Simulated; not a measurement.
**One shape, several levels: singlet [SiF3]−**

Wanted: a comparison of 6 runs (B3LYP/STO-3G, BHLYP/STO-3G, CAM-B3LYP/STO-3G, PBE0/STO-3G, revPBE/STO-3G, CCSDT/STO-3G) of singlet [SiF3]−. 

Program for the calculation: unnamed code.

45 further runs of the same task are left out: 7 that didn't finish, 38 set aside as unsound or not needed.

### Step 1. The structure to begin with

The species is [SiF3]− (4 atoms), meant as a singlet with charge -1. SMILES of the parent species: `F[Si](F)F`. The coordinates come from a GFN2-xTB relaxation. That shape belongs to the parent species and isn't relaxed for this state.

Bond lengths: F1–Si2 1.590 Å, Si2–F3 1.590 Å, Si2–F4 1.590 Å. Angles: F1–Si2–F3 104.5°, F1–Si2–F4 104.3°, F3–Si2–F4 104.5°.

### Step 2. A single-point energy at B3LYP/STO-3G (run 1)

The input, in.yaml:

```yaml
crystal:
  periodic: [false, false, false]
  atoms:
    - symbol: F
      position_ang: [0.787890, -0.508980, 1.119030]
    - symbol: Si
      position_ang: [-0.325240, 0.244050, 0.268860]
    - symbol: F
      position_ang: [-0.962750, -0.889100, -0.646850]
    - symbol: F
      position_ang: [0.500100, 1.154030, -0.741040]
basis:
  gaussian: {orbitals: STO-3G}
total_charge: -1
hamiltonian: {xc: {name: B3LYP}}
accuracy: high
```

Launch:

```
dft run in.yaml --threads 1 --pin off --max-ram 2610MiB --events-out events.jsonl --progress --plain --runs-dir runs
```

The log of the run:

```text
Warning: RAYON_NUM_THREADS=1 ignored (pool sized by the plan → 1); use --threads N
Functional definition: B3LYP
  name "B3LYP"
  parameter a0 = 0.2
  parameter ax = 0.72
  parameter ac = 0.81
  exchange = (1 - a0 - ax)*slater_x + ax*b88_x + a0*exact_x
  correlation = (1 - ac)*vwn_rpa_c + ac*lyp_c
461 factors; integrals over basis functions are off by at most 3.5e-8 eV
mean field evaluation 1: about -15812.7125 eV, gradient 9.3e0 eV
mean field evaluation 2: about -15812.9763 eV, gradient 5.3e0 eV
mean field evaluation 4: about -15813.0756 eV, gradient 4.8e-3 eV
mean field evaluation 8: about -15813.0960 eV, gradient 4.9e-4 eV
mean field -15813.09599977 eV, -581.1205594900 hartree, gradient 5.0e-8 eV, S^2 0.000000; 0 other end points of the search recorded, 0 dependent functions left out
reference -15813.09602007 eV, -581.1205602362 hartree; 21, 21 occupied and 3, 3 virtual orbitals, 461 factors
Total energy: -15813.09602007 eV, -581.1205602362 hartree
```

Run time: 0.48 s. Hardware: 1 thread of AMD EPYC 9R45 (Zen 5), shared host.

### Step 3. A single-point energy at BHLYP/STO-3G (run 2)

The input, run.yaml:

```yaml
crystal:
  periodic: [false, false, false]
  atoms:
    - symbol: F
      position_ang: [0.787890, -0.508980, 1.119030]
    - symbol: Si
      position_ang: [-0.325240, 0.244050, 0.268860]
    - symbol: F
      position_ang: [-0.962750, -0.889100, -0.646850]
    - symbol: F
      position_ang: [0.500100, 1.154030, -0.741040]
basis:
  gaussian: {orbitals: STO-3G}
total_charge: -1
magnetization: {spin_polarized: false}
hamiltonian: {xc: {name: BHLYP}}
accuracy: high
```

Launch:

```
dft run run.yaml --threads 1 --pin off --max-ram 2610MiB --events-out events.jsonl --progress --plain --runs-dir runs
```

The log of the run:

```text
Warning: RAYON_NUM_THREADS=1 ignored (pool sized by the plan → 1); use --threads N
Functional definition: BHLYP
  name "BHLYP"
  parameter a = 0.5
  exchange = (1 - a)*b88_x + a*exact_x
  correlation = lyp_c
461 factors; integrals over basis functions are off by at most 3.5e-8 eV
mean field evaluation 1: about -15811.5947 eV, gradient 1.2e1 eV
mean field evaluation 2: about -15812.1832 eV, gradient 4.4e0 eV
mean field evaluation 4: about -15812.2487 eV, gradient 4.2e-2 eV
mean field evaluation 8: about -15812.3086 eV, gradient 2.2e-4 eV
mean field -15812.30864975 eV, -581.0916249106 hartree, gradient 8.2e-8 eV, S^2 0.000000; 0 other end points of the search recorded, 0 dependent functions left out
reference -15812.30866369 eV, -581.0916254230 hartree; 21, 21 occupied and 3, 3 virtual orbitals, 461 factors
Total energy: -15812.30866369 eV, -581.0916254230 hartree
```

Wall time 0.46 s (1 thread of AMD EPYC 9R45 (Zen 5), shared host).

Runs 3 to 5 aren't shown in full; the table further down has their settings and results.

### Step 4. The energy at CCSDT/STO-3G (run 6)

The input, molecule.yaml:

```yaml
crystal:
  periodic: [false, false, false]
  atoms:
    - {symbol: F, position_ang: [0.787890, -0.508980, 1.119030]}
    - {symbol: Si, position_ang: [-0.325240, 0.244050, 0.268860]}
    - {symbol: F, position_ang: [-0.962750, -0.889100, -0.646850]}
    - {symbol: F, position_ang: [0.500100, 1.154030, -0.741040]}
basis:
  gaussian: {orbitals: STO-3G}
total_charge: -1
correlation: {method: ccsdt, frozen_orbitals: {F: 1, Si: 5}}
accuracy: high
scf: {omitted_lower_state_checks: [cluster_reference, increment]}
```

Launch:

```
dft run molecule.yaml --threads 1 --pin off --max-ram 2610MiB --events-out events.jsonl --progress --plain --runs-dir runs
```

The log of the run, shortened:

```text
Warning: RAYON_NUM_THREADS=1 ignored (pool sized by the plan → 1); use --threads N
Functional definition: HF
  name "HF"
[...]
461 factors; integrals over basis functions are off by at most 3.5e-8 eV
[...]
mean field -15770.65379447 eV, -579.5608372138 hartree, gradient 2.4e-8 eV, S^2 0.000000; 0 other end points of the search recorded, 0 dependent functions left out
8 core orbitals not correlated: weight in the atoms' cores, before any rotation towards them, 1.000 or more for the frozen orbitals, at most 0.000 for the correlated occupied ones
reference -15770.65379447 eV, -579.5608372138 hartree; 13, 13 occupied and 3, 3 virtual orbitals, 461 factors
second order -1.50347414 eV of doubles, -0.00000000 eV of singles
cycle   1  -1.66169917 eV  change   -1.6e-1 eV  update   6.4e-2
[...]
cycle  20  -1.91207879 eV  change   -2.4e-9 eV  update   1.3e-9
Total energy: -15772.56587327 eV, -579.6311048134 hartree
Checks for a lower state left out: cluster_reference, increment
```

Wall time 0.2 s (1 thread of AMD EPYC 9R45 (Zen 5), shared host).

### Step 5. All runs side by side

```tsv
run	level	frozen core orbitals	energy (Eh)	wall time
1	B3LYP/STO-3G	–	-581.120560	0.48 s
2	BHLYP/STO-3G	–	-581.091625	0.46 s
3	CAM-B3LYP/STO-3G	–	-581.018448	0.48 s
4	PBE0/STO-3G	–	-580.792480	0.46 s
5	revPBE/STO-3G	–	-580.977728	0.44 s
6	CCSDT/STO-3G	8	-579.631105	0.2 s
```

### Step 6. What came out

```
                                          quantity          value
                               run 6: total energy  -579.63110 Eh
run 6: correlation energy (8 core orbitals frozen)      -70.3 mEh
                              run 6: T1 diagnostic          0.009
```

**Reading.** Totals of different functionals can't be ranked against each other. In runs 1, 2, 3, 4, 5, 6 the basis is minimal, so the values are rough. All runs together took 2.5 s, the longest 0.48 s.
